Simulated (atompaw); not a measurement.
# Gallium: generating and testing a PAW (atompaw) potential

Aim: build the potential from the settings below, then test how well it stands in for the atom: scattering, ghost states and the plane-wave cutoff that it needs.

Program: atompaw 4.2.0.5. Reference atom: PBE, scalar-relativistic, spherical and spin-unpolarised. All values are calculated.

### 1 The atom and the settings

The settings as typed:

```
element                 : gallium (Ga, Z = 31)
type                    : PAW
frozen core             : [Ar] 3d10
valence charge          : 3
reference configuration : 4s2 4p1
partial waves           : 4s (bound): rc 1.85 bohr; 4s channel at 2.85 Ry: rc 2.85 bohr; 4p (bound): rc 2.85 bohr; 4p channel at 0.1 Ry: rc 2.85 bohr; 4d channel at 0.4 Ry: rc 2.85 bohr; 4d channel at 2.25 Ry: rc 2.65 bohr
local potential         : vpsmatchnc scheme with l = 3 at 0 Ry, radius 2.45 bohr
core correction         : smooth core density matched at 2.55 bohr
augmentation charge     : besselshape compensation charge, radius 2.40 bohr; PAW radius 2.85 bohr; waves and projectors: custom rrkj gramschmidtortho
```

The outer shells as boxes (Hund's rule for the drawing; the calculation is spin-unpolarised):

```
[Ar] core
3d [↑↓][↑↓][↑↓][↑↓][↑↓]
4s [↑↓]
4p [↑ ][  ][  ]
```

### 2 The generation run

Contents of Ga.input:

```
Ga 31
GGA-PBE scalarrelativistic loggrid 1500 logderivrange -3 5 201
4 4 3 0 0 0
4 1 1
0 0 0
c
c
c
v
c
c
v
c
2
2.85 2.40 2.45 2.55
y
2.85
n
y
0.1
n
y
0.4
y
2.25
n
custom rrkj gramschmidtortho besselshape
3 0 vpsmatchnc
1.85
2.85
2.85
2.85
2.85
2.65
PWSCFOUT
UPFDX 0.0125d0 UPFXMIN -7.d0 UPFZMESH 31.d0
END
```

Command:

```sh
atompaw < Ga.input > Ga.log
```

Output in the file Ga (summary file):

```text
 Completed calculations for Ga (AE)

 Exchange-correlation type: GGA, Perdew-Burke-Ernzerhof

 Radial integration grid is logarithmic 
 r0 =   2.7104631E-04 h =   8.4024356E-03   n =      1500 rmax =   8.0000000E+01

 Scalar relativistic calculation

 AEatom converged in  44 iterations
   nz     =  31.00
   delta  =       1.467274956419E-15

 All Electron Orbital energies:         
  n  l      occupancy      energy
  1  0      2.0000000E+00 -7.5188853E+02
  2  0      2.0000000E+00 -9.2779179E+01
  3  0      2.0000000E+00 -1.0887057E+01
  4  0      2.0000000E+00 -6.5771896E-01
  2  1      6.0000000E+00 -8.0762989E+01
  3  1      6.0000000E+00 -7.2660233E+00
  4  1      1.0000000E+00 -1.8956760E-01
  3  2      1.0000000E+01 -1.4078300E+00

 Total energy
   Total                    :    -3887.87566036111320

 ---
 Completed calculations for Ga (SC)

 Exchange-correlation type: GGA, Perdew-Burke-Ernzerhof

 Radial integration grid is logarithmic 
 r0 =   2.7104631E-04 h =   8.4024356E-03   n =      1500 rmax =   8.0000000E+01

 Scalar relativistic calculation

 SCatom converged in   4 iterations
   nz     =  31.00
   delta  =       5.222607281050E-17

 Valence Electron Orbital energies:         
  n  l      occupancy      energy
   4  0      2.0000000E+00 -6.5771896E-01
   4  1      1.0000000E+00 -1.8956760E-01

 Total energy
   Total                    :    -3887.87566036633825
   Valence                  :     -153.26059149993668

 PAW parameters: 
       lmax =            2
         rc =    2.8707437170264432     
        irc =         1104
   rc_shape =    2.4063275908263626     
    rc_vloc =    2.4677625121487390     
    rc_core =    2.5521221964377303     
   Vloc: VPS match (norm-conservation) with l= 3;e=   0.0000E+00
   Projector type: RRKJ pseudization + Gram-Schmidt ortho.
   Bessel compensation charge shape zeroed at   2.4063E+00

 Number of basis functions     6
 No.   n  nodes  l      Energy         Cp coeff         Occ
  1    4    3    0   -0.6577190E+00  0.1000000E+01  0.2000000E+01
  2  999    4    0    0.2850000E+01 -0.1722375E-01  0.0000000E+00
  3    4    2    1   -0.1895676E+00  0.1000000E+01  0.1000000E+01
  4  999    3    1    0.1000000E+00  0.2284668E-02  0.0000000E+00
  5  999    1    2    0.4000000E+00  0.1000000E+01  0.0000000E+00
  6  999    2    2    0.2250000E+01  0.1568670E+00  0.0000000E+00

 Eigenvalues of overlap operator (in the basis of projectors):
    1        3.01641194E-02
    2        7.02812054E-02
    3        7.13816413E-02
    4        5.89554127E+00
    5        6.84337520E+00
    6        7.04081087E+00

 Orbital leakage outside PAW augmentation regions
   orb  is_core?  %out_of_sphere
   1 0    T          -0.00
   2 0    T           0.00
   3 0    T           0.00
   4 0    F          24.35
   2 1    T           0.00
   3 1    T           0.00
   4 1    F          57.53
   3 2    T           0.28

 Summary of PAW energies
   Total valence energy     :   -153.26059336197764
   Smooth energy            :      1.49196095233166
   One center               :   -154.75255431430929
   Smooth kinetic           :      1.43875748561917
   Vloc energy              :     -1.14215780357160
   Smooth exch-corr         :     -1.92231540665139
   One-center xc            :   -149.01332608000382
```

Run time: 5.4 s. Hardware: 1 thread of Intel Xeon 6975P-C, shared host.

Partial waves on a coarse radial grid (AE all-electron, PS pseudo):

```tsv
r (bohr)	4p AE	4p PS
0.110	0.1227	0.0039
0.219	0.0218	0.0152
0.329	-0.1246	0.0339
0.438	-0.1988	0.0589
0.548	-0.1987	0.0898
0.658	-0.1496	0.1255
0.767	-0.0765	0.1645
0.877	0.0064	0.2062
0.987	0.0890	0.2492
1.096	0.1660	0.2917
1.206	0.2365	0.3335
1.315	0.2982	0.3728
1.425	0.3524	0.4095
1.535	0.3987	0.4427
1.644	0.4375	0.4715
1.754	0.4700	0.4963
1.863	0.4963	0.5166
1.973	0.5174	0.5328
2.083	0.5337	0.5450
2.192	0.5456	0.5535
2.302	0.5537	0.5589
2.412	0.5584	0.5615
2.521	0.5602	0.5617
2.631	0.5594	0.5599
2.740	0.5563	0.5564
2.850	0.5513	0.5513
```

### 3 Scattering by logarithmic derivatives

Taken from the files of the generation run. The phase is arctan(r·u′/u) with u = r·R, unwrapped, with energies in Ry. A pole is an energy at which the radial function vanishes at the test radius. The pseudo phase is shifted by a multiple of π to meet the all-electron one at the reference energy. Levels narrower than the energy grid can be missing from the poles. The last column is the largest difference on the grid between −1 and +1 Ry.

| channel | radius (bohr) | reference (Ry) | poles AE | poles PS | window around the reference with phases within 0.05 rad (Ry) | largest difference near zero (rad) |
| --- | --- | --- | --- | --- | --- | --- |
| s | 2.87 | -0.66 | 0.05 | 0.05 | the whole range | 0.001 |
| p | 2.87 | -0.19 | 1.01 | 1.01 | below 2.6 | 0.000 |
| d | 2.87 | 0.40 | -1.38, 2.74 | 2.73 | -1.2 to 3.8 | 0.011 |

Phases (rad) along the scan:

```tsv
E (Ry)	d AE	d PS	p AE	p PS
-3.00	1.374	-1.760	1.351	1.351
-2.52	1.356	-1.776	1.326	1.326
-2.04	1.330	-1.795	1.290	1.290
-1.56	1.256	-1.821	1.232	1.232
-1.08	-1.838	-1.859	1.119	1.119
-0.60	-1.911	-1.917	0.797	0.797
-0.12	-2.020	-2.022	-0.531	-0.531
0.36	-2.269	-2.269	-1.325	-1.325
0.84	-3.083	-3.088	-1.529	-1.530
1.32	-4.150	-4.154	-1.632	-1.634
1.80	-4.494	-4.495	-1.714	-1.719
2.28	-4.633	-4.633	-1.809	-1.828
2.76	-4.716	-4.717	-1.968	-2.062
3.24	-4.781	-4.789	-2.396	-3.103
3.72	-4.847	-4.880	-3.629	-4.290
4.20	-4.936	-5.100	-4.279	-4.547
4.68	-5.108	-6.801	-4.478	-4.653
```

### 4 Plane-wave convergence, by spherical Bessel functions

A separate test, outside the generator: the pseudo-atom's Hamiltonian at the reference potential is diagonalised in spherical Bessel functions j_l(qr) that vanish at 20 bohr, with q² up to the cutoff.

All-electron valence levels (Ry): 4s -0.6577, 4p -0.1896. The lowest levels of each channel (Ry) by cutoff; the last column sums, over occupied levels, occupation times the distance from the level at 400 Ry. A positive value at high cutoff is not a bound level.

```tsv
cutoff (Ry)	s #1	s #2	p #1	d #1	f #1	Σ f·Δε (mRy)
8	-0.6564	-0.0280	-0.1894	0.0482	0.1018	2.9
10	-0.6571	-0.0283	-0.1895	0.0482	0.1018	1.3
12	-1.0536	-0.6563	-0.1896	0.0482	0.1018	2.8
15	-4.9997	-0.6573	-0.1896	0.0482	0.1018	0.9
18	-16.1859	-0.6576	-0.1896	0.0482	0.1018	0.3
21	-31.3243	-0.6577	-0.1896	0.0482	0.1018	0.2
400	-79.5516	-0.6577	-0.1896	0.0482	0.1018	0.0
```

The sum stays within 10 mRy from 8 Ry and within 1 mRy from 15 Ry. The sum leaves out empty levels, which can need more. Ghost test: ghost state, bound below the all-electron valence or empty levels of the same l: s at -1082.4 eV.

### 5 What came out

| quantity | value |
| --- | --- |
| cutoffs for 10 and 1 mRy, occupied levels | 8 Ry and 15 Ry |
| bound ghosts | s at -1082.35 eV |
| largest phase difference near zero energy, channels read | 0.011 rad |
| lowest eigenvalue of the overlap (Bessel basis) | 0.011 (s) |
| share of valence orbitals outside the PAW sphere | 4s 24 %, 4p 58 % |
| UPF file | written |

**Reading.** A bound ghost (s) makes it unfit for use: electrons can fall into a state that the atom doesn't have. It counts as soft on the atom at that tolerance, with 8 Ry needed at the looser tolerance. The slowest occupied level is 4s: taken alone it needs 15 Ry to come within 1 mRy, against 8 Ry for 4p. Near zero energy the phases of the channels with partial waves agree within 0.011 rad. All of this concerns the isolated atom, not yet a solid.
